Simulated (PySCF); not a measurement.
**C₃H₁₀Si₂: NMR shifts at several levels of theory**

Aim: compute the NMR shifts of C₃H₁₀Si₂ (`C[SiH2]/C=C/[SiH3]`) at several levels, and see how far they spread and what each costs.

The runs use PySCF 2.14.0, with density-fitted response routines of our own; the level of theory stands in each step. All values are computed, except where a source is named. Atoms count from 0, in the outputs and in this text.

## 1. The molecule as given

15 atoms, charge 0, multiplicity 1; geometry from: GFN2-xTB. The atoms were then displaced at random by about 0.01 Å, so the start is not that level's minimum.

Bonds of the start (Å): C0–Si1 1.87, Si1–C2 1.87, C2–C3 1.37, C3–Si4 1.84, C0–H5 1.11, C0–H6 1.09, C0–H7 1.09, Si1–H8 1.45, Si1–H9 1.48, C2–H10 1.09, C3–H11 1.09, Si4–H12 1.48, Si4–H13 1.45, Si4–H14 1.47.

## 2. Optimising the geometry at PBE0-D3(BJ)/def2-SVP

The job: settings as JSON, then the geometry in Å.

```
{"job": {"xc": "PBE0", "basis": "def2-SVP", "d3": "d3bj", "grid": 1, "shake": 0.01, "kind": "geom"}, "charge": 0, "multiplicity": 1}
C     -2.517630     0.843940    -0.751500
Si    -1.639830    -0.442990     0.283230
C      0.156610     0.056890     0.432540
C      1.255970    -0.681650     0.080510
Si     3.025910    -0.186820     0.222510
H     -2.421250     1.867570    -0.334110
H     -3.593280     0.659730    -0.805650
H     -2.144440     0.904970    -1.779100
H     -1.741270    -1.749520    -0.336700
H     -2.236380    -0.497660     1.637450
H      0.367530     1.037610     0.869790
H      1.030820    -1.664990    -0.326760
H      3.093850     1.148720     0.852920
H      3.611280    -0.130910    -1.097800
H      3.736780    -1.182270     1.045430
```

Command:

```
> OMP_NUM_THREADS=1 python probes_run.py task.json out
```

One launch serves the whole session: the jobs run in the order shown.

What it wrote:

```text
step   0  E = -698.63746508  max force = 0.037136
step   1  E = -698.64170645  max force = 0.006312
step   2  E = -698.64212968  max force = 0.003015
step   3  E = -698.64228729  max force = 0.002280
step   4  E = -698.64233510  max force = 0.000364
step   5  E = -698.64234700  max force = 0.000265
optimisation converged
```

Run time: 40 s. Hardware: 1 thread of Arm Neoverse V1, shared host; peak memory 0.49 GiB.

The steps of the relaxation:

```csv
step,energy from step 0 (eV),largest force component (eV/Å)
0,0.0000,1.9096
1,-0.1154,0.3246
2,-0.1269,0.1550
3,-0.1312,0.1172
4,-0.1325,0.0187
5,-0.1328,0.0136
```

Distances of close pairs at the start and the end, largest changes first:

```csv
bond,before (Å),after (Å),change (Å)
Si4–H13,1.445,1.497,+0.051
Si1–H8,1.450,1.497,+0.047
C3–Si4,1.843,1.873,+0.030
C2–C3,1.370,1.345,-0.025
Si4–H14,1.474,1.497,+0.022
Si1–H9,1.481,1.498,+0.017
Si4–H12,1.478,1.494,+0.016
C3–H11,1.088,1.101,+0.013
```

The end geometry stands in the next job.

```csv
at the end point,value
point group (found at 0.08 Å tolerance),C1
"rotational constants (GHz, main isotopes)","9.924, 0.997, 0.959"
dipole moment (D),0.86
```

## 3. Shielding tensors: PBE0/6-31G*

The job: settings as JSON, then the geometry in Å.

```
{"job": {"kind": "nmr", "xc": "PBE0", "basis": "6-31G*", "pop": true}, "charge": 0, "multiplicity": 1}
C     -2.591437     0.871564    -0.504915
Si    -1.594939    -0.392212     0.468054
C      0.226557     0.060765     0.491300
C      1.191962    -0.668767    -0.096949
Si     3.009019    -0.212628    -0.091180
H     -2.480466     1.875928    -0.068159
H     -3.662165     0.615883    -0.501169
H     -2.249262     0.912846    -1.550155
H     -1.722145    -1.751368    -0.146733
H     -2.111166    -0.451122     1.873366
H      0.518854     0.989118     1.006403
H      0.900703    -1.597381    -0.610782
H      3.177771     1.115487     0.572811
H      3.543270    -0.141383    -1.487424
H      3.813500    -1.237108     0.645898
```

Level: GIAO PBE0/6-31G* NMR shielding, non-relativistic, gas phase.

What it wrote:

```text
coarse grid: 12712 points
cycle   1  E = -698.8738653502  dE = -6.839e-04  |g| = 3.898e-01  |ddm| = 3.195e+00
cycle   2  E = -698.8647882121  dE =  9.077e-03  |g| = 4.220e-01  |ddm| = 7.509e-01
cycle   3  E = -698.9148609924  dE = -5.007e-02  |g| = 2.450e-02  |ddm| = 4.236e-01
cycle   4  E = -698.9149506249  dE = -8.963e-05  |g| = 2.050e-02  |ddm| = 4.528e-02
cycle   5  E = -698.9150619981  dE = -1.114e-04  |g| = 4.514e-03  |ddm| = 2.028e-02
cycle   6  E = -698.9150677318  dE = -5.734e-06  |g| = 9.666e-04  |ddm| = 4.884e-03
final grid: 111200 points
cycle   7  E = -698.8572720606  dE = -1.198e-05  |g| = 6.570e-03  |ddm| = 1.378e-02
cycle   8  E = -698.8572675354  dE =  4.525e-06  |g| = 7.740e-03  |ddm| = 1.377e-02
cycle   9  E = -698.8572845731  dE = -1.704e-05  |g| = 3.504e-04  |ddm| = 7.533e-03
cycle  10  E = -698.8572845959  dE = -2.277e-08  |g| = 1.983e-04  |ddm| = 4.432e-04
cycle  11  E = -698.8572846063  dE = -1.041e-08  |g| = 3.827e-05  |ddm| = 1.950e-04
cycle  12  E = -698.8572846067  dE = -3.884e-10  |g| = 1.466e-05  |ddm| = 5.153e-05
converged SCF energy = -698.8572846067

GIAO shielding tensors (ppm)
atom      isotropic    diamagn.    paramagn.     s11        s22        s33       span
  0 C      198.677     251.267     -52.591    196.040    196.492    203.498      7.458
  1 Si     432.542     883.723    -451.182    391.564    446.118    459.943     68.379
  2 C       46.911     257.314    -210.403    -73.026     39.954    173.804    246.830
  3 C       55.143     255.669    -200.526    -57.383     45.842    176.971    234.354
  4 Si     452.938     882.504    -429.567    400.703    461.284    496.825     96.122
  5 H       31.780      30.051       1.728     27.491     29.541     38.306     10.815
  6 H       31.851      28.338       3.513     27.567     28.634     39.352     11.785
  7 H       31.863      30.557       1.306     27.567     29.846     38.177     10.609
  8 H       27.486      30.979      -3.493     24.472     26.572     31.414      6.942
  9 H       27.326      29.858      -2.533     24.575     25.676     31.727      7.152
 10 H       24.931      32.695      -7.764     21.396     24.407     28.991      7.595
 11 H       25.143      32.145      -7.001     22.436     24.085     28.909      6.472
 12 H       27.697      29.652      -1.955     24.897     26.962     31.230      6.333
 13 H       27.540      28.872      -1.332     24.855     25.816     31.947      7.092
 14 H       27.533      28.311      -0.779     24.870     25.693     32.035      7.165
```

Wall time 9 s (1 thread of Arm Neoverse V1, shared host); peak memory 0.55 GiB.

The references, computed at this level on geometries of the same kind, shield at (ppm): 1H TMS 31.96, 13C TMS 194.1, 29Si TMS 418.1. Their shielding less the atom's gives the shift. The references are single molecules in the gas phase. Atoms listed in one row are averaged.

```csv
atoms,environment,σ (ppm),δ (ppm)
C2,alkene CH,46.9,147.2
C3,alkene CH,55.1,139.0
C0,methyl carbon bonded to Si,198.7,-4.5
H10,hydrogen on an alkene CH,24.93,7.03
H11,hydrogen on an alkene CH,25.14,6.82
"H8, H9",hydrogen on a silicon bonded to 2 C,27.41,4.56
"H12, H13, H14",hydrogen on a silicon bonded to C,27.59,4.37
"H5, H6, H7",hydrogen on a methyl carbon bonded to Si,31.83,0.13
Si1,"silicon bonded to 2 C, 2 H",432.5,-14.4
Si4,"silicon bonded to C, 3 H",452.9,-34.8
```

Charges from the same density, by scheme (e):

```csv
atoms,Mulliken,IAO,Hirshfeld,ESP fit
C0,-0.76,-0.71,-0.19,-0.53
Si1,0.49,0.75,0.30,0.55
C2,-0.33,-0.39,-0.12,-0.34
C3,-0.34,-0.39,-0.12,-0.21
Si4,0.34,0.57,0.28,0.31
```

Mayer bond orders: C0–Si1 0.97, Si1–C2 0.94, C2–C3 1.91, C3–Si4 0.96.

## 4. NMR shieldings: PBE0/6-311+G(2d,p)

Settings changed since step 3:

```diff
@@ -1,2 +1,2 @@
-{"job": {"kind": "nmr", "xc": "PBE0", "basis": "6-31G*", "pop": true}, "charge": 0, "multiplicity": 1}
+{"job": {"kind": "nmr", "xc": "PBE0", "basis": "6-311+G(2d,p)", "pop": true}, "charge": 0, "multiplicity": 1}
 C     -2.591437     0.871564    -0.504915
```

Method: GIAO PBE0/6-311+G(2d,p) NMR shielding, non-relativistic, gas phase.

What it wrote:

```text
coarse grid: 12712 points
cycle   1  E = -698.9091715634  dE = -2.297e-02  |g| = 4.169e-01  |ddm| = 2.895e+00
cycle   2  E = -698.8973064010  dE =  1.187e-02  |g| = 4.493e-01  |ddm| = 6.377e-01
cycle   3  E = -698.9499936439  dE = -5.269e-02  |g| = 3.989e-02  |ddm| = 3.845e-01
cycle   4  E = -698.9503247658  dE = -3.311e-04  |g| = 2.164e-02  |ddm| = 6.382e-02
cycle   5  E = -698.9504294920  dE = -1.047e-04  |g| = 8.929e-03  |ddm| = 2.457e-02
cycle   6  E = -698.9504491362  dE = -1.964e-05  |g| = 1.699e-03  |ddm| = 8.198e-03
cycle   7  E = -698.9504498914  dE = -7.552e-07  |g| = 4.214e-04  |ddm| = 1.834e-03
final grid: 111200 points
cycle   8  E = -698.9514580827  dE = -2.970e-05  |g| = 6.299e-03  |ddm| = 4.350e-02
cycle   9  E = -698.9514536574  dE =  4.425e-06  |g| = 7.489e-03  |ddm| = 1.087e-02
cycle  10  E = -698.9514683232  dE = -1.467e-05  |g| = 3.400e-04  |ddm| = 5.923e-03
cycle  11  E = -698.9514683350  dE = -1.181e-08  |g| = 2.797e-04  |ddm| = 5.838e-04
cycle  12  E = -698.9514683550  dE = -1.996e-08  |g| = 5.838e-05  |ddm| = 2.349e-04
cycle  13  E = -698.9514683559  dE = -8.956e-10  |g| = 1.376e-05  |ddm| = 8.789e-05
converged SCF energy = -698.9514683559

GIAO shielding tensors (ppm)
atom      isotropic    diamagn.    paramagn.     s11        s22        s33       span
  0 C      191.509     246.222     -54.713    188.567    189.171    196.789      8.222
  1 Si     378.311     880.616    -502.306    336.761    388.060    410.111     73.350
  2 C       26.770     260.399    -233.629   -104.697     19.571    165.435    270.133
  3 C       35.538     260.098    -224.559    -88.043     25.395    169.263    257.306
  4 Si     409.825     878.900    -469.075    358.168    411.289    460.016    101.848
  5 H       31.257      30.019       1.238     27.330     28.939     37.502     10.172
  6 H       31.329      28.797       2.532     27.434     28.071     38.482     11.048
  7 H       31.354      30.511       0.843     27.541     29.235     37.285      9.745
  8 H       27.045      30.136      -3.090     24.229     26.045     30.863      6.634
  9 H       26.755      28.656      -1.901     24.135     25.154     30.976      6.841
 10 H       24.195      33.802      -9.607     19.493     24.545     28.546      9.054
 11 H       24.379      33.700      -9.321     20.480     24.238     28.418      7.938
 12 H       27.253      28.674      -1.421     24.618     26.367     30.773      6.154
 13 H       26.968      28.034      -1.066     24.351     25.249     31.303      6.951
 14 H       26.946      27.873      -0.927     24.371     25.107     31.359      6.987
```

Run time: 25 s. Hardware: 1 thread of Arm Neoverse V1, shared host; peak memory 0.98 GiB.

In short: δ C2 159.7, C3 150.9, C0 -5.1, Si1 -33.9, H10 7.32, H11 7.13 ppm.

## 5. Shielding tensors: PBE0/def2-SVP

Settings changed since step 4:

```diff
@@ -1,2 +1,2 @@
-{"job": {"kind": "nmr", "xc": "PBE0", "basis": "6-311+G(2d,p)", "pop": true}, "charge": 0, "multiplicity": 1}
+{"job": {"kind": "nmr", "xc": "PBE0", "basis": "def2-SVP", "pop": true}, "charge": 0, "multiplicity": 1}
 C     -2.591437     0.871564    -0.504915
```

Method: GIAO PBE0/def2-SVP NMR shielding, non-relativistic, gas phase.

What it wrote:

```text
coarse grid: 12712 points
cycle   1  E = -698.5059235380  dE = -3.560e-02  |g| = 3.587e-01  |ddm| = 3.557e+00
cycle   2  E = -698.4990515913  dE =  6.872e-03  |g| = 3.875e-01  |ddm| = 7.436e-01
cycle   3  E = -698.5412224778  dE = -4.217e-02  |g| = 2.526e-02  |ddm| = 4.091e-01
cycle   4  E = -698.5413378649  dE = -1.154e-04  |g| = 1.941e-02  |ddm| = 4.710e-02
cycle   5  E = -698.5414368146  dE = -9.895e-05  |g| = 5.146e-03  |ddm| = 2.147e-02
cycle   6  E = -698.5414443274  dE = -7.513e-06  |g| = 8.222e-04  |ddm| = 5.724e-03
final grid: 111200 points
cycle   7  E = -698.6312599289  dE = -1.104e-05  |g| = 6.054e-03  |ddm| = 1.736e-02
cycle   8  E = -698.6312558297  dE =  4.099e-06  |g| = 7.150e-03  |ddm| = 1.331e-02
cycle   9  E = -698.6312705085  dE = -1.468e-05  |g| = 2.693e-04  |ddm| = 7.341e-03
cycle  10  E = -698.6312705212  dE = -1.270e-08  |g| = 1.664e-04  |ddm| = 3.811e-04
cycle  11  E = -698.6312705286  dE = -7.411e-09  |g| = 3.135e-05  |ddm| = 1.759e-04
cycle  12  E = -698.6312705288  dE = -2.635e-10  |g| = 1.196e-05  |ddm| = 4.453e-05
converged SCF energy = -698.6312705288

GIAO shielding tensors (ppm)
atom      isotropic    diamagn.    paramagn.     s11        s22        s33       span
  0 C      198.829     248.101     -49.272    195.987    196.644    203.856      7.869
  1 Si     443.445     883.192    -439.747    401.915    452.527    475.892     73.977
  2 C       41.006     256.888    -215.882    -83.765     30.907    175.877    259.642
  3 C       49.279     254.786    -205.506    -68.147     36.501    179.483    247.630
  4 Si     471.312     880.827    -409.515    419.231    475.680    519.024     99.793
  5 H       31.143      30.068       1.075     27.018     28.675     37.736     10.719
  6 H       31.235      27.693       3.541     27.119     27.815     38.770     11.652
  7 H       31.226      30.769       0.457     27.151     28.987     37.541     10.391
  8 H       27.102      30.806      -3.704     24.100     26.092     31.113      7.012
  9 H       26.838      29.697      -2.859     24.103     25.146     31.265      7.162
 10 H       24.302      34.008      -9.706     19.955     24.195     28.756      8.801
 11 H       24.500      33.438      -8.938     20.967     23.876     28.658      7.690
 12 H       27.326      29.070      -1.744     24.535     26.458     30.983      6.448
 13 H       27.055      28.365      -1.310     24.359     25.304     31.502      7.143
 14 H       27.038      27.847      -0.809     24.364     25.180     31.569      7.206
```

It took 12 s on 1 thread of Arm Neoverse V1, shared host; peak memory 0.65 GiB.

Key values: δ C2 152.7, C3 144.4, C0 -5.1, Si1 -36.3, H10 7.04, H11 6.84 ppm.

## 6. Nuclear shieldings: PBE0/def2-TZVP

Settings changed since step 5:

```diff
@@ -1,2 +1,2 @@
-{"job": {"kind": "nmr", "xc": "PBE0", "basis": "def2-SVP", "pop": true}, "charge": 0, "multiplicity": 1}
+{"job": {"kind": "nmr", "xc": "PBE0", "basis": "def2-TZVP", "pop": true}, "charge": 0, "multiplicity": 1}
 C     -2.591437     0.871564    -0.504915
```

Level: GIAO PBE0/def2-TZVP NMR shielding, non-relativistic, gas phase.

What it wrote:

```text
coarse grid: 12712 points
cycle   1  E = -698.9277470204  dE = -2.026e-02  |g| = 4.135e-01  |ddm| = 2.705e+00
cycle   2  E = -698.9151848977  dE =  1.256e-02  |g| = 4.552e-01  |ddm| = 6.062e-01
cycle   3  E = -698.9696643383  dE = -5.448e-02  |g| = 3.556e-02  |ddm| = 3.618e-01
cycle   4  E = -698.9699058417  dE = -2.415e-04  |g| = 2.254e-02  |ddm| = 4.118e-02
cycle   5  E = -698.9700256255  dE = -1.198e-04  |g| = 8.215e-03  |ddm| = 1.848e-02
cycle   6  E = -698.9700422817  dE = -1.666e-05  |g| = 1.698e-03  |ddm| = 5.704e-03
cycle   7  E = -698.9700430279  dE = -7.462e-07  |g| = 4.177e-04  |ddm| = 1.372e-03
final grid: 111200 points
cycle   8  E = -698.9619228852  dE = -3.021e-05  |g| = 6.585e-03  |ddm| = 3.154e-02
cycle   9  E = -698.9619181986  dE =  4.687e-06  |g| = 7.736e-03  |ddm| = 1.009e-02
cycle  10  E = -698.9619337233  dE = -1.552e-05  |g| = 3.709e-04  |ddm| = 5.505e-03
cycle  11  E = -698.9619337394  dE = -1.612e-08  |g| = 2.924e-04  |ddm| = 4.534e-04
cycle  12  E = -698.9619337611  dE = -2.176e-08  |g| = 6.279e-05  |ddm| = 2.029e-04
cycle  13  E = -698.9619337622  dE = -1.016e-09  |g| = 1.495e-05  |ddm| = 5.207e-05
cycle  14  E = -698.9619337622  dE = -5.525e-11  |g| = 4.130e-06  |ddm| = 1.354e-05
converged SCF energy = -698.9619337622

GIAO shielding tensors (ppm)
atom      isotropic    diamagn.    paramagn.     s11        s22        s33       span
  0 C      191.981     245.680     -53.698    189.065    189.441    197.439      8.373
  1 Si     367.063     877.558    -510.495    325.077    376.847    399.264     74.187
  2 C       24.968     252.859    -227.891   -108.339     17.468    165.773    274.112
  3 C       33.919     252.580    -218.660    -91.370     23.450    169.679    261.049
  4 Si     398.840     877.529    -478.689    347.658    399.053    449.808    102.150
  5 H       31.280      29.446       1.833     27.438     28.928     37.474     10.036
  6 H       31.321      28.015       3.306     27.495     28.042     38.426     10.931
  7 H       31.372      29.897       1.475     27.642     29.220     37.255      9.613
  8 H       26.988      30.782      -3.793     24.212     25.988     30.766      6.554
  9 H       26.731      29.809      -3.078     24.179     25.131     30.882      6.703
 10 H       24.148      33.001      -8.853     19.278     24.629     28.536      9.259
 11 H       24.336      32.505      -8.170     20.291     24.319     28.397      8.106
 12 H       27.203      29.170      -1.967     24.623     26.310     30.676      6.053
 13 H       26.944      28.522      -1.579     24.400     25.218     31.213      6.813
 14 H       26.928      28.083      -1.155     24.428     25.078     31.278      6.850
```

Run time: 31 s. Hardware: 1 thread of Arm Neoverse V1, shared host; peak memory 0.95 GiB.

This run: δ C2 161.7, C3 152.7, C0 -5.3, Si1 -35.5, H10 7.33, H11 7.15 ppm.

## 7. Nuclear shieldings: PBE0/cc-pVDZ

Settings changed since step 6:

```diff
@@ -1,2 +1,2 @@
-{"job": {"kind": "nmr", "xc": "PBE0", "basis": "def2-TZVP", "pop": true}, "charge": 0, "multiplicity": 1}
+{"job": {"kind": "nmr", "xc": "PBE0", "basis": "cc-pVDZ", "pop": true}, "charge": 0, "multiplicity": 1}
 C     -2.591437     0.871564    -0.504915
```

With the program's defaults for keys left out, this is: GIAO PBE0/cc-pVDZ NMR shielding, non-relativistic, gas phase.

What it wrote:

```text
coarse grid: 12712 points
cycle   1  E = -698.8442375286  dE =  4.402e-02  |g| = 3.670e-01  |ddm| = 6.673e+00
cycle   2  E = -698.8359443873  dE =  8.293e-03  |g| = 4.003e-01  |ddm| = 1.464e+00
cycle   3  E = -698.8811068995  dE = -4.516e-02  |g| = 2.628e-02  |ddm| = 7.373e-01
cycle   4  E = -698.8812362959  dE = -1.294e-04  |g| = 2.011e-02  |ddm| = 7.382e-02
cycle   5  E = -698.8813427287  dE = -1.064e-04  |g| = 5.368e-03  |ddm| = 3.408e-02
cycle   6  E = -698.8813508822  dE = -8.154e-06  |g| = 1.029e-03  |ddm| = 9.552e-03
final grid: 111200 points
cycle   7  E = -698.8961168273  dE = -9.034e-06  |g| = 6.693e-03  |ddm| = 4.188e-02
cycle   8  E = -698.8961113230  dE =  5.504e-06  |g| = 8.003e-03  |ddm| = 2.657e-02
cycle   9  E = -698.8961298155  dE = -1.849e-05  |g| = 4.075e-04  |ddm| = 1.449e-02
cycle  10  E = -698.8961298519  dE = -3.646e-08  |g| = 1.920e-04  |ddm| = 8.408e-04
cycle  11  E = -698.8961298618  dE = -9.841e-09  |g| = 3.963e-05  |ddm| = 3.183e-04
cycle  12  E = -698.8961298622  dE = -4.231e-10  |g| = 1.486e-05  |ddm| = 9.438e-05
converged SCF energy = -698.8961298622

GIAO shielding tensors (ppm)
atom      isotropic    diamagn.    paramagn.     s11        s22        s33       span
  0 C      201.403     245.145     -43.743    198.401    199.242    206.565      8.165
  1 Si     449.875     885.629    -435.755    410.806    461.140    477.678     66.872
  2 C       43.577     252.938    -209.361    -80.191     35.781    175.141    255.332
  3 C       51.832     250.646    -198.814    -64.587     41.399    178.684    243.271
  4 Si     476.939     882.644    -405.705    427.262    484.711    518.843     91.581
  5 H       31.041      29.579       1.462     26.996     28.608     37.520     10.523
  6 H       31.117      27.167       3.950     27.072     27.792     38.487     11.415
  7 H       31.129      30.310       0.819     27.148     28.903     37.335     10.187
  8 H       27.085      31.135      -4.050     24.061     25.949     31.244      7.183
  9 H       26.837      29.917      -3.080     24.027     25.049     31.436      7.408
 10 H       24.107      33.432      -9.325     19.714     24.071     28.535      8.822
 11 H       24.297      32.763      -8.467     20.707     23.738     28.446      7.739
 12 H       27.303      29.479      -2.176     24.464     26.314     31.131      6.667
 13 H       27.036      28.693      -1.657     24.236     25.194     31.679      7.443
 14 H       27.023      28.114      -1.091     24.260     25.068     31.740      7.479
```

Run time: 13 s. Hardware: 1 thread of Arm Neoverse V1, shared host; peak memory 0.7 GiB.

This run: δ C2 153.2, C3 144.9, C0 -4.6, Si1 -31.3, H10 7.18, H11 6.99 ppm.

[end of part 1 of 2]
